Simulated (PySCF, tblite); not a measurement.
# C₆H₁₃AsOSi: geometry, infrared bands and NMR shifts

What infrared bands and NMR shifts should C₆H₁₃AsOSi (`CCC(=O)[Si@@H]1CCC[AsH]1`) show?

Computed with tblite 0.8.0 and PySCF 2.14.0, with density-fitted response routines of our own, on a single molecule in the gas phase. Atoms are numbered from 0 throughout.

**1. The starting structure**

22 atoms, charge 0, multiplicity 1; geometry from: force field or distance geometry start.

Bonds of the start (Å): C0–C1 1.53, C1–C2 1.48, C2–O3 1.22, C2–Si4 1.86, Si4–C5 1.86, C5–C6 1.53, C6–C7 1.53, C7–As8 1.98, As8–Si4 2.30, C0–H9 1.10, C0–H10 1.11, C0–H11 1.11, C1–H12 1.13, C1–H13 1.12, Si4–H14 1.47, C5–H15 1.12, C5–H16 1.11, C6–H17 1.11, C6–H18 1.12, C7–H19 1.11, C7–H20 1.12, As8–H21 1.56.

**2. Optimising the geometry with GFN2-xTB**

What the job is given:

```
{"job": {"kind": "relax", "xc": "GFN2-xTB", "basis": "xTB"}, "charge": 0, "multiplicity": 1}
C      3.558400     0.179900    -0.465800
C      2.539700    -0.342900     0.542200
C      1.171800    -0.394400    -0.031800
O      0.907700    -1.160500    -0.950400
Si    -0.175600     0.708800     0.616700
C     -1.675600    -0.280800     1.084700
C     -2.638300    -0.247200    -0.098600
C     -2.803200     1.182200    -0.625600
As    -1.051200     1.966700    -1.095100
H      4.555400     0.218700    -0.000200
H      3.586700    -0.484200    -1.355600
H      3.263000     1.205100    -0.784200
H      2.559000     0.307900     1.460200
H      2.844500    -1.371400     0.865700
H      0.284900     1.555200     1.728600
H     -2.147400     0.192000     1.986800
H     -1.381900    -1.320500     1.336700
H     -2.255800    -0.909700    -0.908200
H     -3.626500    -0.644400     0.231500
H     -3.289600     1.812900     0.149100
H     -3.458500     1.172100    -1.528500
H     -0.777900     0.861400    -2.159200
```

Started as:

```console
$ OMP_NUM_THREADS=1 python probes_run.py task.json out
```

The driver reads the jobs from task.json and runs them one after another.

Log:

```text
step      E/eV     max force
  0    -751.09845    1.671
  1    -751.23788    1.294
  2    -751.28084    0.858
  3    -751.30599    0.344
  4    -751.32207    0.253
  5    -751.32945    0.207
  6    -751.33569    0.135
  7    -751.33847    0.129
  8    -751.34106    0.114
  9    -751.34332    0.108
 10    -751.34536    0.118
 11    -751.34689    0.095
 12    -751.34804    0.083
 13    -751.34893    0.061
 14    -751.34962    0.059
 15    -751.35011    0.052
 16    -751.35046    0.036
 17    -751.35074    0.032
 18    -751.35102    0.043
 19    -751.35132    0.044
 20    -751.35160    0.045
 21    -751.35181    0.032
 22    -751.35198    0.033
 23    -751.35216    0.040
 24    -751.35238    0.044
 25    -751.35264    0.041
 26    -751.35290    0.041
 27    -751.35317    0.040
 28    -751.35342    0.037
 29    -751.35366    0.040
 30    -751.35385    0.035
 31    -751.35402    0.041
 32    -751.35422    0.039
 33    -751.35448    0.046
 34    -751.35480    0.054
 35    -751.35514    0.054
 36    -751.35546    0.053
 37    -751.35579    0.044
 38    -751.35619    0.045
 39    -751.35662    0.048
 40    -751.35705    0.053
 41    -751.35744    0.043
 42    -751.35784    0.041
 43    -751.35835    0.051
 44    -751.35908    0.070
 45    -751.36010    0.093
 46    -751.36149    0.123
 47    -751.36331    0.158
 48    -751.36564    0.151
 49    -751.36820    0.107
 50    -751.37032    0.147
 51    -751.37013    0.257
 52    -751.37502    0.158
 53    -751.37802    0.139
 54    -751.38212    0.140
 55    -751.38576    0.143
 56    -751.38920    0.169
 57    -751.38914    0.239
 58    -751.39402    0.101
 59    -751.39604    0.092
 60    -751.40155    0.106
 61    -751.40303    0.099
 62    -751.40671    0.097
 63    -751.40892    0.096
 64    -751.41084    0.105
 65    -751.41222    0.092
 66    -751.41338    0.089
 67    -751.41438    0.087
 68    -751.41504    0.053
 69    -751.41546    0.045
 70    -751.41575    0.042
 71    -751.41607    0.042
 72    -751.41641    0.042
 73    -751.41679    0.046
 74    -751.41724    0.047
 75    -751.41779    0.055
 76    -751.41842    0.061
 77    -751.41906    0.066
 78    -751.41973    0.073
 79    -751.42047    0.082
 80    -751.42123    0.087
 81    -751.42190    0.070
 82    -751.42246    0.069
 83    -751.42300    0.088
 84    -751.42363    0.093
 85    -751.42428    0.067
 86    -751.42477    0.046
 87    -751.42510    0.060
 88    -751.42543    0.055
 89    -751.42581    0.050
 90    -751.42619    0.039
 91    -751.42636    0.029
 92    -751.42652    0.031
 93    -751.42670    0.036
 94    -751.42697    0.044
 95    -751.42726    0.037
 96    -751.42751    0.030
 97    -751.42772    0.031
 98    -751.42796    0.046
 99    -751.42829    0.056
100    -751.42869    0.057
101    -751.42908    0.059
102    -751.42950    0.053
103    -751.43002    0.050
104    -751.43066    0.061
105    -751.43130    0.080
106    -751.43179    0.044
107    -751.43209    0.045
108    -751.43225    0.047
109    -751.43245    0.044
110    -751.43264    0.031
111    -751.43300    0.045
112    -751.43319    0.045
113    -751.43350    0.038
114    -751.43376    0.046
115    -751.43410    0.049
116    -751.43453    0.053
117    -751.43511    0.060
118    -751.43567    0.058
119    -751.43602    0.035
120    -751.43619    0.029
121    -751.43631    0.028
122    -751.43643    0.024
123    -751.43657    0.027
124    -751.43672    0.029
125    -751.43690    0.028
126    -751.43708    0.042
127    -751.43726    0.040
128    -751.43738    0.033
129    -751.43753    0.025
130    -751.43774    0.029
131    -751.43804    0.031
132    -751.43835    0.032
133    -751.43859    0.029
134    -751.43878    0.031
135    -751.43894    0.024
136    -751.43909    0.022
137    -751.43920    0.036
138    -751.43931    0.022
139    -751.43943    0.025
140    -751.43959    0.024
141    -751.43976    0.026
142    -751.43996    0.028
143    -751.44013    0.023
144    -751.44027    0.020
145    -751.44036    0.027
146    -751.44044    0.029
147    -751.44052    0.024
148    -751.44060    0.016
149    -751.44068    0.017
150    -751.44074    0.017
151    -751.44081    0.018
152    -751.44087    0.019
153    -751.44093    0.017
154    -751.44100    0.030
155    -751.44109    0.023
156    -751.44122    0.022
157    -751.44131    0.017
158    -751.44139    0.025
159    -751.44148    0.027
160    -751.44158    0.027
161    -751.44168    0.032
162    -751.44179    0.028
163    -751.44189    0.025
164    -751.44199    0.021
165    -751.44209    0.028
166    -751.44218    0.032
167    -751.44226    0.023
168    -751.44232    0.018
169    -751.44239    0.018
170    -751.44248    0.025
171    -751.44259    0.041
172    -751.44269    0.022
173    -751.44277    0.043
174    -751.44283    0.019
175    -751.44289    0.019
176    -751.44295    0.023
177    -751.44299    0.019
178    -751.44303    0.011
179    -751.44305    0.011
180    -751.44308    0.012
181    -751.44311    0.013
182    -751.44313    0.014
183    -751.44316    0.011
184    -751.44318    0.012
185    -751.44320    0.010
186    -751.44323    0.011
187    -751.44327    0.012
188    -751.44330    0.014
189    -751.44335    0.015
190    -751.44341    0.020
191    -751.44347    0.020
192    -751.44352    0.013
193    -751.44355    0.012
194    -751.44358    0.012
195    -751.44360    0.011
196    -751.44362    0.008
```

The steps of the relaxation: (not every step is listed)

```
step  energy from step 0 (eV)  largest force (eV/Å)
   0                   0.0000                1.6710
   1                  -0.1394                1.2939
   2                  -0.1824                0.8580
   3                  -0.2075                0.3440
   4                  -0.2236                0.2530
   5                  -0.2310                0.2067
   6                  -0.2372                0.1353
   7                  -0.2400                0.1289
   8                  -0.2426                0.1137
  26                  -0.2545                0.0409
  44                  -0.2606                0.0701
  62                  -0.3083                0.0966
  80                  -0.3228                0.0865
  98                  -0.3295                0.0464
 116                  -0.3361                0.0530
 134                  -0.3403                0.0307
 152                  -0.3424                0.0193
 170                  -0.3440                0.0252
 188                  -0.3449                0.0140
 191                  -0.3450                0.0202
 192                  -0.3451                0.0132
 193                  -0.3451                0.0121
 194                  -0.3451                0.0122
 195                  -0.3451                0.0114
 196                  -0.3452                0.0082
```

Distances of close pairs at the start and the end, largest changes first:

```
   bond  before (Å)  after (Å)  change (Å)
 C2–Si4       1.858      1.922      +0.064
 Si4–C5       1.857      1.909      +0.052
As8–H21       1.558      1.510      -0.049
Si4–As8       2.298      2.338      +0.040
 C1–H12       1.125      1.093      -0.033
 C5–H15       1.122      1.092      -0.031
 C1–H13       1.120      1.092      -0.028
  C1–C2       1.484      1.509      +0.024
```

The next job starts from the end point, and lists it.

**3. Harmonic vibrations with GFN2-xTB**

What the job is given:

```
{"job": {"kind": "ir", "xc": "GFN2-xTB", "basis": "xTB"}, "charge": 0, "multiplicity": 1}
C      3.006212     0.612222    -0.478292
C      2.666957    -0.600167     0.381557
C      1.188919    -0.900843     0.344648
O      0.758450    -1.989252     0.036732
Si    -0.029838     0.537801     0.718725
C     -1.750518    -0.167664     1.150902
C     -2.584928    -0.138459    -0.125438
C     -2.489334     1.220680    -0.809793
As    -0.604788     1.704713    -1.223355
H      4.080559     0.779790    -0.480867
H      2.680160     0.452820    -1.505525
H      2.516158     1.507779    -0.097551
H      2.930219    -0.396294     1.422127
H      3.222948    -1.478263     0.045164
H      0.518369     1.351287     1.824748
H     -2.221416     0.459497     1.910372
H     -1.704454    -1.182127     1.543677
H     -2.218393    -0.912620    -0.807126
H     -3.631175    -0.369830     0.099153
H     -2.892745     1.998058    -0.150259
H     -3.091759     1.233512    -1.722889
H     -0.360014     0.484389    -2.077559
```

Log:

```text
mode    cm-1     km/mol
  1      34.6      2.74
  2      46.8      0.46
  3      50.6      0.97
  4      70.0      2.23
  5     131.5      1.08
  6     176.7      1.45
  7     204.3      0.51
  8     259.3      0.97
  9     274.8      2.78
 10     315.0      0.90
 11     346.1     19.88
 12     425.2     15.34
 13     447.4     16.77
 14     515.1     35.47
 15     540.6     20.46
 16     573.5    109.40
 17     600.2     42.80
 18     626.6     54.58
 19     664.1     14.61
 20     680.0     19.84
 21     722.0     94.86
 22     775.6     31.97
 23     821.3      5.54
 24     823.2     32.05
 25     944.2      3.22
 26     949.8     31.15
 27     962.4     28.43
 28    1027.4      7.13
 29    1048.8     11.62
 30    1080.9      7.72
 31    1098.4      0.48
 32    1131.8     12.66
 33    1147.7     44.74
 34    1207.1      1.35
 35    1217.2      6.86
 36    1253.4      6.74
 37    1278.3      1.49
 38    1296.5      0.73
 39    1333.7      2.27
 40    1403.3      2.33
 41    1454.6      5.86
 42    1457.6      0.38
 43    1467.6      2.04
 44    1485.4      8.43
 45    1491.7     10.48
 46    1497.3      3.53
 47    1716.3    230.71
 48    1865.3    595.36
 49    2116.0    388.46
 50    2905.5     47.33
 51    2930.8     57.88
 52    2937.6     50.17
 53    2952.0     45.71
 54    2965.5     53.33
 55    2966.1     14.38
 56    2978.7     14.08
 57    3001.5     11.59
 58    3007.8     56.04
 59    3014.5     32.80
 60    3038.4     27.34
```

Which atoms move in the most intense modes:

```
cm⁻¹  km/mol               atoms
 574   109.4   H14 37 %, C2 27 %
 627    54.6            H14 59 %
 722    94.9   Si4 35 %, C5 28 %
1716   230.7    C2 59 %, O3 40 %
1865   595.4            H21 98 %
2116   388.5            H14 97 %
2931    57.9  H18 61 %, H17 21 %
3008    56.0  H11 75 %, H10 13 %
```

**4. Shielding tensors: PBE0/pcSseg-1**

The job, as its differences from that of step 3:

```diff
@@ -1,2 +1,2 @@
-{"job": {"kind": "ir", "xc": "GFN2-xTB", "basis": "xTB"}, "charge": 0, "multiplicity": 1}
+{"job": {"kind": "nmr", "xc": "PBE0", "basis": "pcSseg-1"}, "charge": 0, "multiplicity": 1}
 C      3.006212     0.612222    -0.478292
```

Level: GIAO PBE0/pcSseg-1 NMR shielding, non-relativistic, gas phase.

Log:

```text
coarse grid: 82144 points
cycle   1  E = -2835.8682088055  dE =  1.836e-01  |g| = 1.051e+00  |ddm| = 4.361e+00
cycle   2  E = -2835.3922063485  dE =  4.760e-01  |g| = 1.790e+00  |ddm| = 2.424e+00
cycle   3  E = -2835.9950075783  dE = -6.028e-01  |g| = 3.959e-01  |ddm| = 2.109e+00
cycle   4  E = -2836.0229862188  dE = -2.798e-02  |g| = 9.697e-02  |ddm| = 3.352e-01
cycle   5  E = -2836.0246604204  dE = -1.674e-03  |g| = 2.923e-02  |ddm| = 1.116e-01
cycle   6  E = -2836.0249019587  dE = -2.415e-04  |g| = 8.500e-03  |ddm| = 4.102e-02
cycle   7  E = -2836.0249190975  dE = -1.714e-05  |g| = 2.444e-03  |ddm| = 8.778e-03
cycle   8  E = -2836.0249204993  dE = -1.402e-06  |g| = 5.659e-04  |ddm| = 2.916e-03
final grid: 173296 points
cycle   9  E = -2836.0250440027  dE =  3.161e-08  |g| = 1.045e-03  |ddm| = 3.543e-03
cycle  10  E = -2836.0250433484  dE =  6.542e-07  |g| = 2.136e-03  |ddm| = 2.663e-03
cycle  11  E = -2836.0250442280  dE = -8.796e-07  |g| = 1.666e-04  |ddm| = 1.668e-03
cycle  12  E = -2836.0250442355  dE = -7.549e-09  |g| = 2.577e-05  |ddm| = 2.093e-04
cycle  13  E = -2836.0250442357  dE = -1.310e-10  |g| = 5.405e-06  |ddm| = 2.883e-05
converged SCF energy = -2836.0250442357

GIAO shielding tensors (ppm)
atom      isotropic    diamagn.    paramagn.     s11        s22        s33       span
  0 C      174.866     249.863     -74.997    170.293    175.926    178.377      8.085
  1 C      137.758     252.070    -114.312    109.755    126.270    177.248     67.493
  2 C      -63.188     254.848    -318.036   -167.263   -111.904     89.603    256.866
  3 O     -477.769     402.048    -879.818  -1300.612   -473.907    341.211   1641.823
  4 Si     375.318     882.402    -507.084    312.341    370.759    442.854    130.513
  5 C      170.274     253.482     -83.208    155.014    166.555    189.252     34.237
  6 C      149.783     248.442     -98.659    131.342    145.411    172.596     41.254
  7 C      154.665     249.349     -94.684    126.992    160.826    176.177     49.184
  8 As    1715.822    2879.037   -1163.215   1538.260   1629.521   1979.684    441.424
  9 H       30.304      26.739       3.565     25.778     27.439     37.695     11.916
 10 H       30.964      30.796       0.168     26.893     30.431     35.566      8.673
 11 H       30.073      30.767      -0.693     26.190     29.427     34.603      8.413
 12 H       29.157      30.012      -0.855     26.179     27.779     33.511      7.332
 13 H       29.372      29.846      -0.475     25.377     28.332     34.407      9.030
 14 H       26.789      30.472      -3.683     22.597     25.706     32.064      9.467
 15 H       31.144      31.465      -0.320     25.939     28.077     39.417     13.478
 16 H       30.057      32.066      -2.009     25.391     27.004     37.775     12.384
 17 H       30.325      31.801      -1.477     26.435     27.670     36.868     10.434
 18 H       29.108      28.882       0.226     22.786     27.000     37.539     14.753
 19 H       30.578      30.495       0.082     24.640     28.164     38.928     14.289
 20 H       29.360      29.393      -0.033     22.478     27.408     38.195     15.717
 21 H       29.693      31.715      -2.022     23.226     25.303     40.550     17.323
```

Wall time 2.2 min (1 thread of Arm Neoverse N1, shared host); peak memory 1.1 GiB.

The references, computed at this level on geometries of the same kind, shield at (ppm): 1H TMS 31.72, 13C TMS 186.9, 29Si TMS 349.2, 17O H2O 336.1, 75As AsH3 1989. Their shielding less the atom's gives the shift. The references are single molecules in the gas phase, so shifts against H2O, NH3, PH3, H3PO4 or CFCl3 are not on the usual liquid scales and can be off by tens of ppm. Shifts against hydride references such as AlH4− lie on their own scale. Atoms listed in one row are averaged.

```
       atoms                                                    environment  σ (ppm)  δ (ppm)
          C2                                                carbonyl carbon    -63.2    250.1
          C1                                        sp3 CH2 α to a carbonyl    137.8     49.2
          C6                                              sp3 CH2 in a ring    149.8     37.1
          C7                                           sp3 CH2 bonded to As    154.7     32.3
          C5                                           sp3 CH2 bonded to Si    170.3     16.7
          C0                                                  methyl carbon    174.9     12.1
         H14  hydrogen on a silicon bonded to 2 C, As, in a 5-membered ring    26.79     4.93
         H18                               hydrogen on an sp3 CH2 in a ring    29.11     2.61
         H12                         hydrogen on an sp3 CH2 α to a carbonyl    29.16     2.56
         H20                            hydrogen on an sp3 CH2 bonded to As    29.36     2.36
         H13                         hydrogen on an sp3 CH2 α to a carbonyl    29.37     2.35
         H21   hydrogen on an arsenic bonded to C, Si, in a 5-membered ring    29.69     2.02
         H16                            hydrogen on an sp3 CH2 bonded to Si    30.06     1.66
         H17                               hydrogen on an sp3 CH2 in a ring    30.32     1.39
H9, H10, H11                                    hydrogen on a methyl carbon    30.45     1.27
         H19                            hydrogen on an sp3 CH2 bonded to As    30.58     1.14
         H15                            hydrogen on an sp3 CH2 bonded to Si    31.14     0.57
          O3                                                carbonyl oxygen   -477.8    813.8
         Si4             silicon bonded to 2 C, As, H, in a 5-membered ring    375.3    -26.2
         As8               arsenic bonded to C, Si, H, in a 5-membered ring     1716      273
```

The run also stored atomic charges by several schemes (e):

```
atoms  Mulliken    IAO  Hirshfeld  ESP fit
   C0     -0.33  -0.41      -0.11    -0.22
   C1     -0.22  -0.31      -0.08     0.11
   C2     -0.02   0.16       0.08     0.18
   O3     -0.35  -0.39      -0.22    -0.41
  Si4      0.69   0.59       0.27     0.49
   C5     -0.52  -0.52      -0.16    -0.34
   C6     -0.22  -0.25      -0.07     0.01
   C7     -0.35  -0.42      -0.11     0.06
  As8     -0.25   0.08       0.07    -0.34
```

Mayer bond orders: C0–C1 1.04, C1–C2 0.96, C2–O3 1.92, C2–Si4 0.80, Si4–C5 0.91, C5–C6 1.04, C6–C7 1.01, C7–As8 1.01, As8–Si4 0.93.

Ring of atoms Si4, C5, C6, C7, As8: NICS(0) -5.9, NICS(1) -4.7, NICS(1)zz -2.5 ppm (means of both faces).

**5. Outcome**

| quantity | value |
| --- | --- |
| strongest single infrared mode (GFN2-xTB) | 1865 cm⁻¹, 595 km/mol |
| zero-point energy (GFN2-xTB) | 108.3 kcal/mol |
| 13C shifts against TMS (PBE0/pcSseg-1) | 250.1, 49.2, 37.1, 32.3, 16.7, 12.1 ppm |
| 1H shifts against TMS (PBE0/pcSseg-1, means over atoms taken as alike) | 4.93, 2.61, 2.56, 2.36, 2.35, 2.02, 1.66, 1.39, 1.27, 1.14, 0.57 ppm |
| 17O shifts against H2O (PBE0/pcSseg-1) | 813.8 ppm |
| 29Si shifts against TMS (PBE0/pcSseg-1) | -26.2 ppm |
| 75As shifts against AsH3 (PBE0/pcSseg-1) | 273 ppm |

Relaxing lowered the energy by 0.345 eV in 196 steps; the close pair that moved most is C2–Si4, from 1.858 to 1.922 Å. No mode is imaginary among the 60: a minimum at this level. The strongest single mode, at 1865 cm⁻¹, moves mainly H21. Unscaled tight-binding wavenumbers are off by several per cent, some by more. Its intensities can rank the bands wrongly. At PBE0/pcSseg-1: Shielding is most anisotropic at O3 (span 1642 ppm, paramagnetic term -880 ppm). Spin-orbit coupling is left out, which matters for shieldings and couplings at and beside the heavy atoms.
